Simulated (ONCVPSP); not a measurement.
# Pseudopotential generation for As: ONCV, PBE

Do these settings give a usable potential? It is generated, then checked for transferability, scattering, ghosts and hardness.

Method: ONCVPSP 4.0.1.1 (patched build), PBE, scalar-relativistic.

## Step 1: The atom and the settings

The settings as typed:

| Property | Result |
| --- | --- |
| element | arsenic (As, Z = 33) |
| type | optimised norm-conserving Vanderbilt (ONCV) |
| frozen core | [Ar] |
| valence charge | 15 |
| reference configuration | 3d10 4s2 4p3 |
| partial waves | 4s: rc 1.55 bohr, ncon 3, nbas 7, qcut 4.3 1/bohr, 2 projectors, debl 3.3 Ha; 4p: rc 2.15 bohr, ncon 5, nbas 9, qcut 4.3 1/bohr, 2 projectors, debl 2.7 Ha; 3d: rc 0.95 bohr, ncon 5, nbas 9, qcut 16.9 1/bohr, 2 projectors, debl 3.7 Ha |
| local potential | polynomial inside 0.65 bohr (lpopt 4, dvloc0 6 Ha) |
| core correction | polynomial model core, fcfact 0.5 |

The outer shells as boxes (Hund's rule for the drawing; the calculation is spin-unpolarised):

```
[Ar] core
3d [↑↓][↑↓][↑↓][↑↓][↑↓]
4s [↑↓]
4p [↑ ][↑ ][↑ ]
```

The nodes and maxima of the atom's own shells, from an earlier all-electron run, set the scale for the radii.

All-electron outer shells of the reference configuration (PBE, scalar-relativistic, ld1.x):

```json
{"shell": "3s", "level (eV)": "-190.31", "outermost node (bohr)": "0.25", "outermost maximum (bohr)": "0.52"}
{"shell": "3p", "level (eV)": "-133.68", "outermost node (bohr)": "0.22", "outermost maximum (bohr)": "0.52"}
{"shell": "3d", "level (eV)": "-40.65", "outermost node (bohr)": "–", "outermost maximum (bohr)": "0.47"}
{"shell": "4s", "level (eV)": "-14.49", "outermost node (bohr)": "0.73", "outermost maximum (bohr)": "1.61"}
{"shell": "4p", "level (eV)": "-5.19", "outermost node (bohr)": "0.78", "outermost maximum (bohr)": "2.00"}
```

## Step 2: Generation

As.dat

```
# ATOM AND REFERENCE CONFIGURATION
# atsym  z   nc   nv     iexc    psfile
  As 33.00    5    3        4      upf
#
#   n    l    f
    1    0    2.00
    2    0    2.00
    2    1    6.00
    3    0    2.00
    3    1    6.00
    3    2   10.00
    4    0    2.00
    4    1    3.00
#
# PSEUDOPOTENTIAL AND OPTIMIZATION
# lmax
    2
#
#   l,   rc,      ep,       ncon, nbas, qcut
    0    1.55    0.00    3    7    4.30
    1    2.15    0.00    5    9    4.30
    2    0.95    0.00    5    9   16.90
#
# LOCAL POTENTIAL
# lloc, lpopt,  rc(5),   dvloc0
    4    4    0.65    6.00
#
# VANDERBILT-KLEINMAN-BYLANDER PROJECTORs
# l, nproj, debl
    0    2    3.30
    1    2    2.70
    2    2    3.70
#
# MODEL CORE CHARGE
# icmod, fcfact, rcfact
    1    0.50    0.00
#
# LOG DERIVATIVE ANALYSIS
# epsh1, epsh2, depsh
   -3.00    5.00    0.02
#
# OUTPUT GRID
# rlmax, drl
    6.00    0.01
#
# TEST CONFIGURATIONS
# ncnf
    4
# nvcnf
#   n    l    f
    3
    3    2   10.00
    4    0    2.00
    4    1    2.00
#
    3
    3    2   10.00
    4    0    2.00
    4    1    1.00
#
    3
    3    2   10.00
    4    0    2.00
    4    1    0.00
#
    3
    3    2   10.00
    4    0    0.00
    4    1    5.00
#
```

Started as:

```bash
oncvpsp.x < As.dat > As.out
```

What the program wrote to As.out (without the consistency checks and plot data):

```text
ONCVPSP  (Optimized Norm-Conservinng Vanderbilt PSeudopotential)
scalar-relativistic version 4.0.1.1, modified

#   n    l    f        energy (Ha)
    1    0    2.00    -4.3068475E+02
    2    0    2.00    -5.4637418E+01
    2    1    6.00    -4.7908348E+01
    3    0    2.00    -6.9936029E+00
    3    1    6.00    -4.9125576E+00
    3    2   10.00    -1.4936966E+00
    4    0    2.00    -5.3265325E-01
    4    1    3.00    -1.9091332E-01

Reference configufation results
  iterations    23
  all-electron total energy (Ha)   -2.26080651D+03

Begin loop to  construct optimized pseudo wave functions
and semi-local pseudopoentials for all angular momenta

   Wellstate for l =  0  n =  6
     eigenvalue =   2.7673
     asymptotic potential =   3.2673
     half-point radius =  3.2428

Calculating optimized projector #   1

 for l=   0

    Fraction of norm inside rc  0.322206
    Optimizing pswf for qcut=   4.31 a_B^-1,  ecut=   9.28 Ha
    Residual kinetic energy error=  1.10D-03 Ha

    Energy error per electron        Cutoff
         Ha          eV             Ha
         0.01000     0.27211        6.54
         0.00100     0.02721        9.57
         0.00010     0.00272       46.23
         0.00001     0.00027       76.56

Calculating optimized projector #   2

 for l=   0

    Fraction of norm inside rc  0.095396
    Optimizing pswf for qcut=   4.31 a_B^-1,  ecut=   9.28 Ha
    Residual kinetic energy error=  7.36D-03 Ha

    Energy error per electron        Cutoff
         Ha          eV             Ha
         0.01000     0.27211        8.92
         0.00100     0.02721       16.79
         0.00010     0.00272       39.81
         0.00001     0.00027       89.24

   Wellstate for l =  1  n =  6
     eigenvalue =   2.5091
     asymptotic potential =   3.0091
     half-point radius =  3.7147

Calculating optimized projector #   1

 for l=   1

    Fraction of norm inside rc  0.414383
    Optimizing pswf for qcut=   4.30 a_B^-1,  ecut=   9.25 Ha
    Residual kinetic energy error=  2.40D-04 Ha

    Energy error per electron        Cutoff
         Ha          eV             Ha
         0.01000     0.27211        2.35
         0.00100     0.02721        6.69
         0.00010     0.00272       16.28
         0.00001     0.00027       50.50

Calculating optimized projector #   2

 for l=   1

    Fraction of norm inside rc  0.156717
    Optimizing pswf for qcut=   4.30 a_B^-1,  ecut=   9.25 Ha
    Residual kinetic energy error=  2.78D-03 Ha

    Energy error per electron        Cutoff
         Ha          eV             Ha
         0.01000     0.27211        7.58
         0.00100     0.02721       11.14
         0.00010     0.00272       37.15
         0.00001     0.00027       63.55

   Wellstate for l =  2  n =  5
     eigenvalue =   2.2063
     asymptotic potential =   2.7063
     half-point radius =  3.0482

Calculating optimized projector #   1

 for l=   2

    Fraction of norm inside rc  0.818660
    Optimizing pswf for qcut=  16.88 a_B^-1,  ecut= 142.55 Ha
    Residual kinetic energy error=  3.59D-05 Ha

    Energy error per electron        Cutoff
         Ha          eV             Ha
         0.01000     0.27211      106.01
         0.00100     0.02721      122.49
         0.00010     0.00272      135.73
         0.00001     0.00027      244.21

Calculating optimized projector #   2

 for l=   2

    Fraction of norm inside rc  0.040847
    Optimizing pswf for qcut=  16.88 a_B^-1,  ecut= 142.55 Ha
    Residual kinetic energy error=  2.12D-05 Ha

    Energy error per electron        Cutoff
         Ha          eV             Ha
         0.01000     0.27211       92.62
         0.00100     0.02721      115.41
         0.00010     0.00272      131.90
         0.00001     0.00027      169.80

Construct Vanderbilt / Kleinmman-Bylander projectors

B matrix Hermiticity error, ll=   0
   1   2   -2.3640E-04

  Orthonormal projector coefficients  1.3055E+01  1.1864E+00

B matrix Hermiticity error, ll=   1
   1   2   -1.3307E-04

  Orthonormal projector coefficients  8.2617E+00  7.3705E-01

B matrix Hermiticity error, ll=   2
   1   2   -5.3365E-04

  Orthonormal projector coefficients -2.4565E+01 -5.8459E+00

Model core correction analysis
  based on d2Exc/dn_idn_j

d2excae - all-electron derivatives

   -3.593910D-02   -5.720908D-03   -2.715563D-03
   -5.811947D-03   -2.513714D-02   -1.496879D-02
   -2.830281D-03   -1.618579D-02   -1.026135D-02

d2excps - pseudofunction derivatives with no core correction

   -5.721279D-02   -6.162307D-03   -2.773988D-03
   -6.253537D-03   -2.626677D-02   -1.541139D-02
   -2.889135D-03   -1.663333D-02   -1.038815D-02

rms 2nd derivative error    7.107547E-03

Polynomial model core charge

d2excps - pseudofunction derivatives with core correction

   -4.161899D-02   -5.330332D-03   -2.441949D-03
   -5.421332D-03   -2.510283D-02   -1.492678D-02
   -2.556631D-03   -1.614357D-02   -1.019121D-02

rms 2nd derivative error    1.906880E-03

Pseudoatom total energy -110.822658

Diagnostic tests using Vanderbilt-Kleinman-Bylander pseudopotentials
  1 or more projectors used as specified by nproj input data

   l    rcore       rmatch      e in        delta e   norm test  slope test

   0   1.5558255   1.6030637  -0.5326533   0.0000341   1.0000927   0.9963551
   0   1.5558255   1.6030637   2.7673468   0.0000307   1.0003243   1.0003243

   1   2.1619707   2.2276129  -0.1909133  -0.0000007   1.0000173   1.0000287
   1   2.1619707   2.2276129   2.5090867   0.0000346   1.0002226   1.0002226

   2   0.9526348   0.9815589  -1.4936966  -0.0000302   1.0002302   1.0002640
   2   0.9526348   0.9815589   2.2063034   0.0000653   1.0004878   1.0004878

 Testing for bound ghosts
   n   l    E NL Schr. Eq   E Basis Diag.   E Cutoff

       0                       -1.345561     77.01  WARNING - GHOST(-)
   1   0       -0.532619       -0.525018     77.01

   2   1       -0.190914       -0.186630     84.26

   3   2       -1.493727       -1.491975    488.86

 Testing for highly-localized positive-energy ghosts
       l    <radius>/rc     E Basis Diag.   E Cutoff

       1        0.465178        4.315171     84.26  WARNING - GHOST(+)

Test configuration 0

   n   l     f        eae           eps        diff
   1   0  2.0000 -430.68474654
   2   0  2.0000  -54.63741766
   2   1  6.0000  -47.90834793
   3   0  2.0000   -6.99360286
   3   1  6.0000   -4.91255763
   3   2 10.0000   -1.49369658   -1.49372677   -3.02D-05
   4   0  2.0000   -0.53265325   -0.53261919    3.41D-05
   4   1  3.0000   -0.19091332   -0.19091403   -7.09D-07

    Total energies and differences
      AE_ref= -2.26080651D+03  AE_tst= -2.26080651D+03  dif=  0.00D+00
      PS_ref= -1.10822658D+02  PS_tst= -1.10822658D+02  dif= -1.14D-13
      PSP excitation error=  1.14D-13

Test configuration 1

   n   l     f        eae           eps        diff
   1   0  2.0000 -431.04793338
   2   0  2.0000  -54.99773572
   2   1  6.0000  -48.26903610
   3   0  2.0000   -7.35274464
   3   1  6.0000   -5.27167127
   3   2 10.0000   -1.85213267   -1.85033225    1.80D-03
   4   0  2.0000   -0.85830378   -0.85831839   -1.46D-05
   4   1  2.0000   -0.49022998   -0.49027758   -4.76D-05

    Total energies and differences
      AE_ref= -2.26080651D+03  AE_tst= -2.26047028D+03  dif=  3.36D-01
      PS_ref= -1.10822658D+02  PS_tst= -1.10486366D+02  dif=  3.36D-01
      PSP excitation error= -6.42D-05

Test configuration 2

   n   l     f        eae           eps        diff
   1   0  2.0000 -431.48242963
   2   0  2.0000  -55.42607330
   2   1  6.0000  -48.69813149
   3   0  2.0000   -7.77848885
   3   1  6.0000   -5.69728781
   3   2 10.0000   -2.27619489   -2.27111702    5.08D-03
   4   0  2.0000   -1.22918273   -1.22942079   -2.38D-04
   4   1  1.0000   -0.83306953   -0.83333697   -2.67D-04

    Total energies and differences
      AE_ref= -2.26080651D+03  AE_tst= -2.25981179D+03  dif=  9.95D-01
      PS_ref= -1.10822658D+02  PS_tst= -1.09827646D+02  dif=  9.95D-01
      PSP excitation error= -2.96D-04

Test configuration 3

   n   l     f        eae           eps        diff
   1   0  2.0000 -431.97662462
   2   0  2.0000  -55.91023323
   2   1  6.0000  -49.18349980
   3   0  2.0000   -8.25834629
   3   1  6.0000   -6.17686237
   3   2 10.0000   -2.75313011   -2.74339485    9.74D-03
   4   0  2.0000   -1.63281311   -1.63362290   -8.10D-04

    Total energies and differences
      AE_ref= -2.26080651D+03  AE_tst= -2.25879371D+03  dif=  2.01D+00
      PS_ref= -1.10822658D+02  PS_tst= -1.08808891D+02  dif=  2.01D+00
      PSP excitation error= -9.70D-04

Test configuration 4

   n   l     f        eae           eps        diff
   1   0  2.0000 -430.80800540
   2   0  2.0000  -54.75646416
   2   1  6.0000  -48.02717547
   3   0  2.0000   -7.11544372
   3   1  6.0000   -5.03385765
   3   2 10.0000   -1.61183053   -1.61089068    9.40D-04
   4   1  5.0000   -0.23642924   -0.23640064    2.86D-05

    Total energies and differences
      AE_ref= -2.26080651D+03  AE_tst= -2.26010620D+03  dif=  7.00D-01
      PS_ref= -1.10822658D+02  PS_tst= -1.10122353D+02  dif=  7.00D-01
      PSP excitation error=  4.08D-06
```

Wall time 5.5 s (1 thread of Neoverse-N1, shared host).

Partial waves on a coarse radial grid (AE all-electron, PS pseudo):

```
r (bohr)    4s AE   4s PS
   0.108   0.2002  0.0141
   0.215   0.0809  0.0326
   0.322  -0.2363  0.0601
   0.430  -0.3743  0.1009
   0.538  -0.3205  0.1568
   0.645  -0.1610  0.2259
   0.752   0.0358  0.3054
   0.860   0.2306  0.3916
   0.968   0.4009  0.4795
   1.075   0.5376  0.5647
   1.182   0.6418  0.6439
   1.290   0.7165  0.7123
   1.398   0.7648  0.7626
   1.505   0.7908  0.7906
   1.612   0.7991  0.7990
   1.720   0.7931  0.7930
   1.828   0.7759  0.7758
   1.935   0.7506  0.7505
   2.042   0.7193  0.7193
   2.150   0.6837  0.6836
   2.258   0.6454  0.6454
   2.365   0.6062  0.6062
   2.472   0.5667  0.5667
   2.580   0.5272  0.5272
   2.688   0.4887  0.4887
   2.795   0.4518  0.4518
```

Densities times 4π (e/bohr³); a dash where the program caps the true core:

```
r (bohr)  pseudo valence  true core  model core
   0.108            3.87          –       58.49
   0.322           82.27      129.5        53.1
   0.538           58.91      54.52       35.41
   0.752           18.05      16.38       14.93
   0.968           6.653      3.797       3.796
   1.182           3.031     0.8287      0.8287
   1.398           1.767     0.1755      0.1755
   1.612           1.204    0.03783     0.03783
   1.828          0.8535   0.008123    0.008123
   2.042           0.608    0.00179     0.00179
   2.258          0.4291   0.000393    0.000393
   2.472          0.3018  8.839e-05   8.839e-05
   2.688          0.2105  1.981e-05   1.981e-05
```

## Step 3: Transferability, from the output's test configurations

Excitation and ionisation energies from 3d10 4s2 4p3, with the error of the potential.

```tsv
valence configuration	charge	ΔE all-electron (eV)	error AE − PS (meV)
3d10 4s2 4p2	+1	9.149	-1.7
3d10 4s2 4p1	+2	27.068	-8.1
3d10 4s2 4p0	+3	54.771	-26
3d10 4s0 4p5	0	19.056	+0.1
```

## Step 4: Logarithmic derivatives

Taken from the files of the generation run. The phase is arctan(r·R′/R) of the radial function R, unwrapped, with energies in Ha. A pole is an energy at which the radial function vanishes at the test radius. The pseudo phase is shifted by a multiple of π to meet the all-electron one at the reference energy. Levels narrower than the energy grid can be missing from the poles. The last column is the largest difference on the grid between −0.5 and +0.5 Ha.

| channel | radius (bohr) | reference (Ha) | poles AE | poles PS | window around the reference with phases within 0.05 rad (Ha) | largest difference near zero (rad) |
| --- | --- | --- | --- | --- | --- | --- |
| s | 1.57 | -0.53 | 2.83 | -1.35, 2.83 | above -1.3 | 0.000 |
| p | 2.19 | -0.19 | 1.00 | 1.00, 4.33 | below 3.9 | 0.000 |
| d | 0.96 | -1.49 | 0.10 | 0.10 | the whole range | 0.000 |

Phases (rad) along the scan:

```
E (Ha)    p AE    p PS    d AE    d PS
 -2.98   1.314   1.313  -0.015  -0.015
 -2.54   1.279   1.279  -0.450  -0.450
 -2.10   1.229   1.228  -0.832  -0.832
 -1.66   1.145   1.144  -1.100  -1.100
 -1.22   0.978   0.977  -1.280  -1.280
 -0.78   0.519   0.518  -1.405  -1.405
 -0.34  -0.615  -0.615  -1.497  -1.497
  0.10  -1.233  -1.233  -1.570  -1.570
  0.54  -1.450  -1.451  -1.631  -1.631
  0.98  -1.566  -1.567  -1.685  -1.685
  1.42  -1.655  -1.656  -1.735  -1.735
  1.86  -1.751  -1.751  -1.784  -1.784
  2.30  -1.899  -1.899  -1.835  -1.835
  2.74  -2.263  -2.264  -1.888  -1.888
  3.18  -3.443  -3.472  -1.948  -1.947
  3.62  -4.220  -4.256  -2.016  -2.016
  4.06  -4.444  -4.508  -2.098  -2.097
  4.50  -4.544  -7.239  -2.199  -2.198
  4.94  -4.603  -7.691  -2.327  -2.326
```

## Step 5: Convergence and ghost test

Read off the output, the cutoffs (Ha) at which the residual kinetic energy of the hardest occupied pseudo-wave falls to 1 and 0.1 mHa per electron: 122 Ha and 136 Ha.

The program's own ghost test: GHOST(-) flagged for s at -36.6 eV; GHOST(+) flagged for p at 117.4 eV.

Cutoff (Ha) at which the first wave of each channel reaches a given error (Ha per electron):

```
  error     s     p      d
1.0e-02   6.5   2.4  106.0
3.2e-03   8.0   3.0  115.3
1.0e-03   9.6   6.7  122.5
3.2e-04  17.8   8.9  129.3
1.0e-04  46.2  16.3  135.7
3.2e-05  55.6  42.2  144.4
1.0e-05  76.6  50.5  244.2
```

## Step 6: What came out

| quantity | value |
| --- | --- |
| cutoffs for 1 and 0.1 mHa per electron, occupied waves | 122 Ha and 136 Ha |
| bound ghosts | s at -36.61 eV |
| GHOST(+) flags | p at 117 eV |
| largest test error (AE − PS) | -26 meV, for 3d10 4s2 4p0 |
| largest phase difference near zero energy, channels read | 0.000 rad |
| rms error of d²Exc/dn², without and with the model core | 7.11 and 1.91 mHa |

A bound ghost (s) makes it unfit for use: electrons can fall into a state that the atom doesn't have. The worst unpolarised test, 3d10 4s2 4p0, is off by 26 meV on 54.8 eV; by total energies transferability rates as fair. That test lies far up in energy; among those under 40 eV, nearer to bonding, the largest error is 8.1 meV. The potential is very hard: the looser tolerance needs 122 Ha. At the looser tolerance the 3d wave is the slowest; 4s needs 10 Ha. Near zero energy the phases of the channels with partial waves agree within 0.001 rad. The pseudo curves have a pole with no partner nearby in the atom's: s at -1.35 Ha. The program also flags highly localised states, GHOST(+) (p). These are tests on the free atom; a crystal test is still owed.
